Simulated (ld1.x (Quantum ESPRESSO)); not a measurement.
# Pseudopotential generation for Tm: TM, PBE

Aim: build the potential from the settings below, then test how well it stands in for the atom: other configurations, scattering, ghost states and the plane-wave cutoff that it needs.

Method: ld1.x (Quantum ESPRESSO) 7.5, PBE, fully relativistic.

### 1 Starting point

The settings as typed:

| Item | Value |
| --- | --- |
| element | thulium (Tm, Z = 69) |
| type | norm-conserving Troullier–Martins (Kleinman–Bylander form) |
| frozen core | [Kr] 4d10 5s2 |
| valence charge | 21 |
| reference configuration | 4f13 5p6 5d0 6s2 6p0 |
| partial waves | 6s (bound): rc 2.75 bohr; 5p (bound): rc 2.40 bohr; 5d (bound, empty): rc 3.55 bohr; 4f (bound): rc 1.10 bohr |
| local potential | all-electron potential smoothed inside 0.95 bohr (lloc = -2) |
| core correction | Bessel-smoothed model core inside 0.65 bohr |

The outer shells as boxes (Hund's rule for the drawing; the calculation is spin-unpolarised):

```
[Kr] core
4d [↑↓][↑↓][↑↓][↑↓][↑↓]
5s [↑↓]
4f [↑↓][↑↓][↑↓][↑↓][↑↓][↑↓][↑ ]
5p [↑↓][↑↓][↑↓]
5d [  ][  ][  ][  ][  ]
6s [↑↓]
6p [  ][  ][  ]
```

An earlier all-electron run gives the scale for the radii.

All-electron outer shells of the reference configuration (PBE, scalar-relativistic, ld1.x):

| shell | level (eV) | outermost node (bohr) | outermost maximum (bohr) |
| --- | --- | --- | --- |
| 4d | -171.61 | 0.24 | 0.50 |
| 5s | -53.37 | 0.59 | 1.10 |
| 5p | -26.90 | 0.63 | 1.26 |
| 6s | -3.87 | 1.49 | 3.33 |
| 4f | -3.09 | – | 0.50 |
| 6p | -1.12 | 1.84 | 4.67 |
| 5d | -0.79 | 0.72 | 2.12 |

### 2 The generation run

Input file Tm.in:

```
 &input
   title='Tm', zed=69., rel=2, dft='PBE', iswitch=3,
   config='[Xe] 4f13 5d0 6s2 6p0', rel_dist='average',
   nld=7, rlderiv=3.85, eminld=-4.0, emaxld=5.0, deld=0.02
 /
 &inputp
   pseudotype=2, tm=.true., lloc=-2, rcloc=0.95,
   nlcc=.true., new_core_ps=.true., rcore=0.65,
   file_pseudopw='Tm.UPF', file_wfcaegen='ae.wfc', file_wfcncgen='nc.wfc', file_beta='beta', file_chi='chi'
 /
4
6S  1  0   2.00   0.00  2.75  2.75  0.0
5P  2  1   6.00   0.00  2.40  2.40  0.0
5D  3  2   0.00   0.00  3.55  3.55  0.0
4F  4  3  13.00   0.00  1.10  1.10  0.0
 &test
   configts(1)='4f13 5p6 5d0 6s2 6p0'
 /
```

Launch:

```console
$ ld1.x < Tm.in > Tm.out
```

What the program wrote to Tm.out (without the banner and most projector matrices):

```text
     Program LD1 v.7.5
 state nlj           4           3   2.5000000000000000       not converged
 state nlj           4           3   3.5000000000000000       not converged
 state nlj           4           3   2.5000000000000000       not converged
 state nlj           4           3   3.5000000000000000       not converged
 state nlj           5           2   1.5000000000000000       not converged
 state nlj           5           2   2.5000000000000000       not converged
 classical turning point too close to mesh           5           2           2
 classical turning point too close to mesh           5           2          -3
 classical turning point too close to mesh           6           1           1
 classical turning point too close to mesh           6           1          -2
 classical turning point too close to mesh           4           3           3
 classical turning point too close to mesh           4           3          -4
 classical turning point too close to mesh           5           2           2
 classical turning point too close to mesh           5           2          -3
     --------------------------- All-electron run ----------------------------

     Tm
     dirac relativistic calculation

     atomic number is 69.00
     dft =PBE   lsd =0 sic =0 latt =0  beta=0.20 tr2=1.0E-14
     Exchange-correlation= PBE
                           (   1   4   3   4   0   0   0)
     mesh =1269 r(mesh) = 101.07810 a.u. xmin = -7.00 dx = 0.01250
     1 Ry =  13.60569312 eV, c = 137.03599908

     n l j   nl                  e(Ry)          e(Ha)          e(eV)
     Spin orbit split results
     1 0 0.5 1S 1( 2.00)     -4352.5425     -2176.2712    -59219.3574
     2 0 0.5 2S 1( 2.00)      -733.8969      -366.9484     -9985.1758
     2 1 0.5 2P 1( 2.00)      -699.4461      -349.7230     -9516.4485
     2 1 1.5 2P 1( 4.00)      -627.3981      -313.6990     -8536.1859
     3 0 0.5 3S 1( 2.00)      -164.9340       -82.4670     -2244.0412
     3 1 0.5 3P 1( 2.00)      -149.7908       -74.8954     -2038.0077
     3 1 1.5 3P 1( 4.00)      -134.5769       -67.2884     -1831.0116
     4 0 0.5 4S 1( 2.00)       -32.4905       -16.2452      -442.0552
     4 1 0.5 4P 1( 2.00)       -26.4030       -13.2015      -359.2310
     4 1 1.5 4P 1( 4.00)       -22.9695       -11.4847      -312.5154
     3 2 1.5 3D 1( 4.00)      -108.7745       -54.3872     -1479.9523
     3 2 2.5 3D 1( 6.00)      -105.4500       -52.7250     -1434.7200
     5 0 0.5 5S 1( 2.00)        -3.9158        -1.9579       -53.2769
     5 1 0.5 5P 1( 2.00)        -2.2773        -1.1386       -30.9836
     5 1 1.5 5P 1( 4.00)        -1.8580        -0.9290       -25.2795
     4 2 1.5 4D 1( 4.00)       -12.9634        -6.4817      -176.3754
     4 2 2.5 4D 1( 6.00)       -12.3388        -6.1694      -167.8779
     4 3 2.5 4F 1( 5.57)        -0.2768        -0.1384        -3.7659
     4 3 3.5 4F 1( 7.43)        -0.1889        -0.0945        -2.5703
     5 2 1.5 5D 1( 0.00)        -0.0668        -0.0334        -0.9094
     5 2 2.5 5D 1( 0.00)        -0.0534        -0.0267        -0.7266
     6 0 0.5 6S 1( 2.00)        -0.2850        -0.1425        -3.8778
     6 1 0.5 6P 1( 0.00)        -0.0951        -0.0476        -1.2942
     6 1 1.5 6P 1( 0.00)        -0.0775        -0.0388        -1.0550
     Averaged results
     1 0     1S 1( 2.00)     -4352.5425     -2176.2712    -59219.3574
     2 0     2S 1( 2.00)      -733.8969      -366.9484     -9985.1758
     2 1     2P 1( 6.00)      -651.4141      -325.7070     -8862.9401
     3 0     3S 1( 2.00)      -164.9340       -82.4670     -2244.0412
     3 1     3P 1( 6.00)      -139.6482       -69.8241     -1900.0103
     4 0     4S 1( 2.00)       -32.4905       -16.2452      -442.0552
     4 1     4P 1( 6.00)       -24.1140       -12.0570      -328.0873
     3 2     3D 1(10.00)      -106.7798       -53.3899     -1452.8129
     5 0     5S 1( 2.00)        -3.9158        -1.9579       -53.2769
     5 1     5P 1( 6.00)        -1.9978        -0.9989       -27.1809
     4 2     4D 1(10.00)       -12.5886        -6.2943      -171.2769
     4 3     4F 1(13.00)        -0.2266        -0.1133        -3.0827
     5 2     5D 1( 0.00)        -0.0588        -0.0294        -0.7997
     6 0     6S 1( 2.00)        -0.2850        -0.1425        -3.8778
     6 1     6P 1( 0.00)        -0.0834        -0.0417        -1.1348

     final scf error:  7.9E-15 reached in  36 iterations

     Etot =  -27164.336930 Ry,  -13582.168465 Ha, -369589.632160 eV

     Ekin =   30085.673249 Ry,   15042.836624 Ha,  409336.437624 eV
     Encl =  -67341.324069 Ry,  -33670.662034 Ha, -916225.389775 eV
     Eh   =   10665.108114 Ry,    5332.554057 Ha,  145106.188120 eV
     Exc  =    -573.794224 Ry,    -286.897112 Ha,   -7806.868130 eV

     normalization and overlap integrals

     s(1S/1S) =  1.000000  <r> =   0.0200  <r2> =    0.0005  r(max) =   0.0126
     s(2S/2S) =  1.000000  <r> =   0.0843  <r2> =    0.0085  r(max) =   0.0718
     s(2P/2P) =  1.000000  <r> =   0.0701  <r2> =    0.0061  r(max) =   0.0545
     s(2P/2P) =  1.000000  <r> =   0.0775  <r2> =    0.0073  r(max) =   0.0603
     s(3S/3S) =  1.000000  <r> =   0.2205  <r2> =    0.0557  r(max) =   0.2026
     s(3P/3P) =  1.000000  <r> =   0.2103  <r2> =    0.0515  r(max) =   0.1903
     s(3P/3P) =  1.000000  <r> =   0.2241  <r2> =    0.0583  r(max) =   0.2051
     s(4S/4S) =  1.000000  <r> =   0.4977  <r2> =    0.2800  r(max) =   0.4623
     s(4P/4P) =  1.000000  <r> =   0.5062  <r2> =    0.2919  r(max) =   0.4681
     s(4P/4P) =  1.000000  <r> =   0.5381  <r2> =    0.3297  r(max) =   0.4921
     s(3D/3D) =  1.000000  <r> =   0.1973  <r2> =    0.0458  r(max) =   0.1618
     s(3D/3D) =  1.000000  <r> =   0.2016  <r2> =    0.0476  r(max) =   0.1638
     s(5S/5S) =  1.000000  <r> =   1.2312  <r2> =    1.7100  r(max) =   1.0952
     s(5P/5P) =  1.000000  <r> =   1.3936  <r2> =    2.2172  r(max) =   1.1953
     s(5P/5P) =  1.000000  <r> =   1.5106  <r2> =    2.6107  r(max) =   1.2884
     s(4D/4D) =  1.000000  <r> =   0.5651  <r2> =    0.3711  r(max) =   0.4983
     s(4D/4D) =  1.000000  <r> =   0.5765  <r2> =    0.3861  r(max) =   0.5045
     s(4F/4F) =  1.000000  <r> =   0.7984  <r2> =    0.8918  r(max) =   0.4921
     s(4F/4F) =  1.000000  <r> =   0.8236  <r2> =    0.9700  r(max) =   0.4983
     s(5D/5D) =  1.000000  <r> =   3.6194  <r2> =   17.4056  r(max) =   2.0460
     s(5D/5D) =  1.000000  <r> =   3.8990  <r2> =   20.2799  r(max) =   2.1780
     s(6S/6S) =  1.000000  <r> =   3.9717  <r2> =   18.0384  r(max) =   3.3314
     s(6P/6P) =  1.000000  <r> =   5.5522  <r2> =   35.8428  r(max) =   4.4411
     s(6P/6P) =  1.000000  <r> =   6.0135  <r2> =   42.0256  r(max) =   4.7870

     ------------------------ End of All-electron run ------------------------

     --------------------- Generating NC pseudopotential ---------------------

      Generating local potential from pseudized AE potential:
      Matching radius rcloc =   0.9500
      Enforcing V''(0)=0 (lloc=-2)

      Local pseudo, rcloc= 0.943 Estimated cut-off energy=    35.85 Ry

      Computing core charge for nlcc:

       r > 0.66 : true rho core
      Core charge pseudized with two Bessel functions
      Integrated core pseudo-charge :  29.21

     Fully relativistic calculation: |psi|^2

     Wfc 6S LC norm =  0.99997232 SC norm =  0.00002645 missing  0.00000124

     Wfc 5P LC norm =  0.99975821 SC norm =  0.00024179 missing  0.00000000

     Wfc 5P LC norm =  0.99979341 SC norm =  0.00020657 missing  0.00000002

     Wfc 5D LC norm =  0.99995656 SC norm =  0.00004337 missing  0.00000006

     Wfc 5D LC norm =  0.99996231 SC norm =  0.00003547 missing  0.00000221

     Wfc 4F LC norm =  0.99932754 SC norm =  0.00067246 missing  0.00000000

     Wfc 4F LC norm =  0.99934797 SC norm =  0.00065199 missing  0.00000003

      Wfc   6S  rcut= 2.762  Using Troullier-Martins method

      Wfc   5P  rcut= 2.377  Using Troullier-Martins method

      Wfc   5P  rcut= 2.377  Using Troullier-Martins method

      Wfc   5D  rcut= 3.546  Using Troullier-Martins method

      Wfc   5D  rcut= 3.546  Using Troullier-Martins method

      Wfc   4F  rcut= 1.095  Using Troullier-Martins method

      Wfc   4F  rcut= 1.095  Using Troullier-Martins method

     ------------------- End of pseudopotential generation -------------------

 state nlj           4           3   2.5000000000000000       not converged
 state nlj           4           3   3.5000000000000000       not converged
 state nlj           4           3   2.5000000000000000       not converged
 state nlj           4           3   3.5000000000000000       not converged
 state nlj           5           2   1.5000000000000000       not converged
 state nlj           5           2   2.5000000000000000       not converged
 classical turning point too close to mesh           5           2           2
 classical turning point too close to mesh           5           2          -3
 classical turning point too close to mesh           6           1           1
 classical turning point too close to mesh           6           1          -2
 classical turning point too close to mesh           4           3           3
 classical turning point too close to mesh           4           3          -4
 classical turning point too close to mesh           5           2           2
 classical turning point too close to mesh           5           2          -3
     [... the all-electron block is printed once more ...]


     Computing logarithmic derivative in   3.84650
     Computing logarithmic derivative in   3.84650
     Computing the partial wave expansion
     R is outside the sphere for l=    0 j= 0.50
     R is outside the sphere for l=    1 j= 0.50
     R is outside the sphere for l=    1 j= 1.50
     R is outside the sphere for l=    2 j= 1.50
     R is outside the sphere for l=    2 j= 2.50
     R is outside the sphere for l=    3 j= 2.50
     R is outside the sphere for l=    3 j= 3.50

     ---------------------- Testing the pseudopotential ----------------------

     Tm
     dirac relativistic calculation

     atomic number is 69.00   valence charge is 21.00
     dft =PBE   lsd =0 sic =0 latt =0  beta=0.20 tr2=1.0E-14
     mesh =1269 r(mesh) = 101.07810 xmin = -7.00 dx = 0.01250

     n l  j  nl             e AE (Ry)       e PS (Ry)    De AE-PS (Ry)
     4 3 2.5 4F   1( 5.57)       -0.27679       -0.27669       -0.00009
     4 3 3.5 4F   1( 7.43)       -0.18891       -0.18894        0.00003
     2 1 0.5 5P   1( 2.00)       -2.27726       -2.27725       -0.00000
     2 1 1.5 5P   1( 4.00)       -1.85801       -1.85801        0.00000
     3 2 1.5 5D   1( 0.00)       -0.06684       -0.06684       -0.00000
     3 2 2.5 5D   1( 0.00)       -0.05340       -0.05340        0.00000
     1 0 0.5 6S   1( 2.00)       -0.28501       -0.28501       -0.00000
     3 1 0.5 6P   1( 0.00)       -0.09513       -0.09875        0.00363
     3 1 1.5 6P   1( 0.00)       -0.07754       -0.08032        0.00278

     eps = 7.4E-15  iter = 13

     Etot =  -27164.336930 Ry,  -13582.168465 Ha, -369589.632160 eV
     Etotps =  -478.309343 Ry,    -239.154671 Ha,   -6507.730132 eV

     Ekin =     503.697118 Ry,     251.848559 Ha,    6853.148418 eV
     Encl =    -945.255229 Ry,    -472.627615 Ha,  -12860.852571 eV
     Ehrt =     350.447254 Ry,     175.223627 Ha,    4768.077788 eV
     Ecxc =    -174.699426 Ry,     -87.349713 Ha,   -2376.906779 eV
     (Ecc =    -117.748410 Ry,     -58.874205 Ha,   -1602.048733 eV)
     Epseu=    -212.499059 Ry,    -106.249530 Ha,   -2891.196988 eV

     ---------------------- End of pseudopotential test ----------------------
```

Wall time 4.1 s (1 thread, shared host). This counts the later configuration tests of the new file too.

(Part 1 of 2 ends here.)
